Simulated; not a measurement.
**CH6BClGe: harmonic frequencies at the relaxed geometry from a Python script**

At which frequencies does CH6BClGe vibrate? A script is to give harmonic frequencies at the relaxed geometry; the system is CH6BClGe. SMILES: C[BH][GeH2][Cl].

All numbers are computed with an electronic-structure code, driven from Python. Level of theory: r2SCAN/def2-SVP.

### Step 1. Starting point

Bond lengths: C1–B2 1.532 Å, B2–Ge3 1.988 Å, Ge3–Cl4 2.204 Å, C1–H5 1.111 Å, C1–H6 1.169 Å, C1–H7 1.105 Å, B2–H8 1.163 Å, Ge3–H9 1.545 Å, Ge3–H10 1.557 Å. Angles (14 of 15 angles, heavy atoms first): C1–B2–Ge3 118.8°, B2–Ge3–Cl4 111.8°, C1–B2–H8 122.4°, Ge3–B2–H8 118.8°, B2–C1–H5 112.6°, B2–C1–H6 110.7°, B2–C1–H7 112.9°, B2–Ge3–H9 111.3°, B2–Ge3–H10 111.3°, Cl4–Ge3–H9 104.7°, Cl4–Ge3–H10 108.2°, H5–C1–H6 104.2°, H5–C1–H7 109.1°, H6–C1–H7 106.8°.

The script holds or builds the structure itself.

### Step 2. Script

freq.py reads:

```python
"""Harmonic frequencies of CH6BClGe at its relaxed geometry."""

from dataclasses import dataclass

import dft as az
import numpy as np


@dataclass(frozen=True)
class Options:
    basis: str = "def2-SVP"
    functional: str = "r2scan"


opts = Options()

mol = (
    az.Crystal.molecule()
    .atom("C", (-1.0825, 1.01, -0.1549))
    .atom("B", (-0.4142, -0.2727, -0.6592))
    .atom("Ge", (1.169, -0.9763, 0.3165))
    .atom("Cl", (1.7408, 0.3275, 1.9995))
    .atom("H", (-0.4099, 1.8922, -0.2108))
    .atom("H", (-1.9895, 1.2975, -0.8334))
    .atom("H", (-1.4704, 0.9163, 0.875))
    .atom("H", (-0.7769, -0.8303, -1.6126))
    .atom("H", (2.4174, -1.0115, -0.5927))
    .atom("H", (0.8992, -2.4038, 0.8756))
)

model = mol.calculation().basis(gaussian=opts.basis).functional(opts.functional)
symbols = [site.symbol for site in mol.cartesian_sites]
start = np.array([site.position_ang for site in mol.cartesian_sites], dtype=float)
rep = model.relax(force_tolerance=0.003).run(threads=1, pin="off").report
end = np.array(rep["positions_ang"])

print("bond        before    after (A)")
for i, j in [(0, 1), (0, 4), (0, 5), (0, 6), (1, 2), (1, 7), (2, 3), (2, 8), (2, 9)]:
    d0, d1 = (np.linalg.norm(xyz[i] - xyz[j]) for xyz in (start, end))
    print(f"{symbols[i]}{i}-{symbols[j]}{j}".ljust(10), f"{d0:8.4f} {d1:8.4f}")
for i, j, k in [(1, 0, 4), (1, 0, 5), (1, 0, 6), (4, 0, 5), (4, 0, 6), (5, 0, 6), (0, 1, 2), (0, 1, 7)]:
    u, v = end[i] - end[j], end[k] - end[j]
    print(f"angle {symbols[i]}{i}-{symbols[j]}{j}-{symbols[k]}{k}: {np.degrees(np.arccos(np.clip(u @ v / np.linalg.norm(u) / np.linalg.norm(v), -1, 1))):.2f} deg")

# same settings at the minimum
minimum = az.Crystal.molecule()
for symbol, xyz in zip(symbols, end):
    minimum = minimum.atom(symbol, xyz.tolist())
vibrating = (
    minimum.calculation()
    .basis(gaussian=opts.basis)
    .functional(opts.functional)
    .phonons(temperatures=(298.15, 498.15, 100))
)
vib = vibrating.run(threads=1, pin="off").report["vibrations"]
sums = vib["harmonic_sums"]
modes = [m["omega_inv_cm"] for m in sums["modes_at_gamma"] if m["rigid_motion"] == "no"]
for number, w in enumerate(modes, start=1):
    print(f"mode {number:2d} {w:9.1f} 1/cm {w / 8065.544 * 1000:8.2f} meV")
print("imaginary modes:", sum(w < 0 for w in modes), " zero-point energy:", round(sums["zero_point_energy_ev"], 4), "eV")
print("T (K)   F_vib (eV)   S_vib (meV/K)   C_vib (meV/K)")
for row in zip(sums["temperatures_k"], sums["vibrational_free_energy_ev"], vib["entropy_ev_per_k"], vib["heat_capacity_ev_per_k"]):
    print(f"{row[0]:6.1f} {row[1]:11.4f} {1000 * row[2]:13.4f} {1000 * row[3]:15.4f}")
```

### Step 3. The calls as engine input

The engine receives this input (first run):

```yaml
crystal:
  periodic: [false, false, false]
  atoms:
    - { symbol: C, position_ang: [-1.0825, 1.01, -0.1549] }
    - { symbol: B, position_ang: [-0.4142, -0.2727, -0.6592] }
    - { symbol: Ge, position_ang: [1.169, -0.9763, 0.3165] }
    - { symbol: Cl, position_ang: [1.7408, 0.3275, 1.9995] }
    - { symbol: H, position_ang: [-0.4099, 1.8922, -0.2108] }
    - { symbol: H, position_ang: [-1.9895, 1.2975, -0.8334] }
    - { symbol: H, position_ang: [-1.4704, 0.9163, 0.875] }
    - { symbol: H, position_ang: [-0.7769, -0.8303, -1.6126] }
    - { symbol: H, position_ang: [2.4174, -1.0115, -0.5927] }
    - { symbol: H, position_ang: [0.8992, -2.4038, 0.8756] }
basis:
  gaussian:
    orbitals: def2-SVP
hamiltonian:
  xc: r2scan
relax:
  f_tol: 0.003
```

### Step 4. The run

Run with:

```
$ python freq.py
```

Output:

```text
bond        before    after (A)
C0-B1        1.5318   1.5459
C0-H4        1.1108   1.1147
C0-H5        1.1686   1.1008
C0-H6        1.1045   1.1002
B1-Ge2       1.9884   2.0622
B1-H7        1.1625   1.2121
Ge2-Cl3      2.2044   2.1936
Ge2-H8       1.5448   1.5400
Ge2-H9       1.5566   1.5400
angle B1-C0-H4: 101.88 deg
angle B1-C0-H5: 115.31 deg
angle B1-C0-H6: 115.50 deg
angle H4-C0-H5: 105.37 deg
angle H4-C0-H6: 105.59 deg
angle H5-C0-H6: 111.61 deg
angle C0-B1-Ge2: 121.46 deg
angle C0-B1-H7: 121.38 deg
mode  1      74.1 1/cm     9.19 meV
mode  2      99.3 1/cm    12.31 meV
mode  3     143.4 1/cm    17.78 meV
mode  4     283.4 1/cm    35.14 meV
mode  5     342.3 1/cm    42.43 meV
mode  6     400.6 1/cm    49.67 meV
mode  7     499.2 1/cm    61.89 meV
mode  8     524.6 1/cm    65.04 meV
mode  9     644.4 1/cm    79.89 meV
mode 10     739.8 1/cm    91.72 meV
mode 11     826.4 1/cm   102.46 meV
mode 12     842.5 1/cm   104.46 meV
mode 13     862.3 1/cm   106.91 meV
mode 14    1032.5 1/cm   128.01 meV
mode 15    1118.7 1/cm   138.70 meV
mode 16    1288.4 1/cm   159.75 meV
mode 17    1385.2 1/cm   171.74 meV
mode 18    1435.2 1/cm   177.94 meV
mode 19    2127.2 1/cm   263.73 meV
mode 20    2132.1 1/cm   264.35 meV
mode 21    2588.1 1/cm   320.88 meV
mode 22    2973.2 1/cm   368.63 meV
mode 23    3088.5 1/cm   382.93 meV
mode 24    3156.0 1/cm   391.29 meV
imaginary modes: 0  zero-point energy: 1.7734 eV
T (K)   F_vib (eV)   S_vib (meV/K)   C_vib (meV/K)
 298.1      1.6747        0.7186          0.7571
 398.1      1.5903        0.9654          0.9513
 498.1      1.4821        1.1959          1.1066
```

Wall time 6.8 min (1 thread of Arm Neoverse V2, shared host); peak memory 0.24 GiB.

### Step 5. Inputs of later runs

The engine's inputs for the other runs:

Run 2, against run 1:

```diff
@@ -4,10 +4,10 @@
-    - { symbol: C, position_ang: [-1.0825, 1.01, -0.1549] }
-    - { symbol: B, position_ang: [-0.4142, -0.2727, -0.6592] }
-    - { symbol: Ge, position_ang: [1.169, -0.9763, 0.3165] }
-    - { symbol: Cl, position_ang: [1.7408, 0.3275, 1.9995] }
-    - { symbol: H, position_ang: [-0.4099, 1.8922, -0.2108] }
-    - { symbol: H, position_ang: [-1.9895, 1.2975, -0.8334] }
-    - { symbol: H, position_ang: [-1.4704, 0.9163, 0.875] }
-    - { symbol: H, position_ang: [-0.7769, -0.8303, -1.6126] }
-    - { symbol: H, position_ang: [2.4174, -1.0115, -0.5927] }
-    - { symbol: H, position_ang: [0.8992, -2.4038, 0.8756] }
+    - { symbol: C, position_ang: [-1.142723972677202, 1.042360522235142, -0.16721355760517517] }
+    - { symbol: B, position_ang: [-0.4240231337057441, -0.2276547786407071, -0.6774755227621294] }
+    - { symbol: Ge, position_ang: [1.1833057400002114, -1.0338912407387701, 0.3320299711014469] }
+    - { symbol: Cl, position_ang: [1.5149177202500899, 0.12619727284083435, 2.163971821881519] }
+    - { symbol: H, position_ang: [-0.5932822481402906, 1.8490031274730059, -0.7057252161400736] }
+    - { symbol: H, position_ang: [-2.1931630829165014, 1.1462457731159168, -0.4794819182401854] }
+    - { symbol: H, position_ang: [-1.0146538385380455, 1.261150161436146, 0.9033445940607692] }
+    - { symbol: H, position_ang: [-0.7341546674201942, -0.7500402350301925, -1.7263104251166643] }
+    - { symbol: H, position_ang: [2.5168638174732125, -0.9777136051827664, -0.4360295116988392] }
+    - { symbol: H, position_ang: [0.9699136656744637, -2.486756997508609, 0.7958897645193321] }
@@ -19,2 +19,5 @@
-relax:
-  f_tol: 0.003
+phonons:
+  temperatures:
+    t_min: 298.15
+    t_max: 498.15
+    t_step: 100.0
```

Lines on the test bed's own set-up are left out of the output.

### Step 6. Run by run

The 2 runs, in the order started:

```
run  kind of run  energy from run 2 (eV)  SCF cycles in all  CPU time (s)
  1   relaxation                  0.0000                166           170
  2      phonons                  0.0000                376           240
```

### Step 7. Path of the relaxation of run 1

Step by step:

| step | E - E(step 1) (eV) | largest force component (eV/Å) |
| --- | --- | --- |
| 1 | 0.0000 | 2.2921 |
| 2 | -0.1937 | 0.5789 |
| 3 | -0.2232 | 0.1445 |
| 4 | -0.2265 | 0.0551 |
| 5 | -0.2275 | 0.0240 |
| 6 | -0.2279 | 0.0277 |
| 7 | -0.2295 | 0.0537 |
| 8 | -0.2308 | 0.0556 |
| 9 | -0.2320 | 0.1738 |
| 10 | -0.2341 | 0.2032 |
| 11 | -0.2345 | 0.3952 |
| 12 | -0.2380 | 0.2469 |
| 13 | -0.2454 | 0.0417 |
| 14 | -0.2452 | 0.1338 |
| 15 | -0.2458 | 0.0239 |
| 16 | -0.2460 | 0.0147 |
| 17 | -0.2460 | 0.0161 |
| 18 | -0.2461 | 0.0125 |
| 19 | -0.2461 | 0.0043 |
| 20 | -0.2461 | 0.0023 |

Step 1 is the start. Step 14 was tried and not accepted.

Before: Bond lengths: C1–B2 1.532 Å, B2–Ge3 1.988 Å, Ge3–Cl4 2.204 Å, C1–H5 1.111 Å, C1–H6 1.169 Å, C1–H7 1.105 Å, B2–H8 1.163 Å, Ge3–H9 1.545 Å, Ge3–H10 1.557 Å. Angles (14 of 15 angles, heavy atoms first): C1–B2–Ge3 118.8°, B2–Ge3–Cl4 111.8°, C1–B2–H8 122.4°, Ge3–B2–H8 118.8°, B2–C1–H5 112.6°, B2–C1–H6 110.7°, B2–C1–H7 112.9°, B2–Ge3–H9 111.3°, B2–Ge3–H10 111.3°, Cl4–Ge3–H9 104.7°, Cl4–Ge3–H10 108.2°, H5–C1–H6 104.2°, H5–C1–H7 109.1°, H6–C1–H7 106.8°.

After: Bond lengths: C1–B2 1.546 Å, B2–Ge3 2.062 Å, Ge3–Cl4 2.194 Å, C1–H5 1.115 Å, C1–H6 1.101 Å, C1–H7 1.100 Å, B2–H8 1.212 Å, Ge3–H9 1.540 Å, Ge3–H10 1.540 Å. Angles (14 of 15 angles, heavy atoms first): C1–B2–Ge3 121.5°, B2–Ge3–Cl4 108.7°, C1–B2–H8 121.4°, Ge3–B2–H8 117.0°, B2–C1–H5 101.9°, B2–C1–H6 115.3°, B2–C1–H7 115.5°, B2–Ge3–H9 114.6°, B2–Ge3–H10 114.1°, Cl4–Ge3–H9 105.4°, Cl4–Ge3–H10 105.6°, H5–C1–H6 105.4°, H5–C1–H7 105.6°, H6–C1–H7 111.6°.

### Step 8. Vibrations

Frequencies (cm⁻¹; negative: imaginary): 74, 99, 143, 283, 342, 401, 499, 525, 644, 740, 826, 843, 862, 1032, 1119, 1288, 1385, 1435, 2127, 2132, 2588, 2973, 3089, 3156.

### Step 9. Summary of results

| quantity | value |
| --- | --- |
| runs compared | 2 |
| moves of the relaxation of run 1 | 18 |
| energy gained in run 1 | 0.246 eV |
| last largest force component of run 1 | 0.0023 eV/Å |
| highest frequency | 3156 cm⁻¹ |
| imaginary modes | 0 |
| zero-point energy | 1.773 eV |

What this shows: Run 1: The relaxation took 18 moves; the largest shift is 0.572 Å, of atom 7 (H). All frequencies are real, so the geometry is a minimum. The values are harmonic; measured fundamentals also hold anharmonic shifts, mostly downward for stretches. The frequencies are harmonic and unscaled, in a modest basis. The result belongs to the one conformer reached from this start, and soft torsions count as harmonic oscillators.
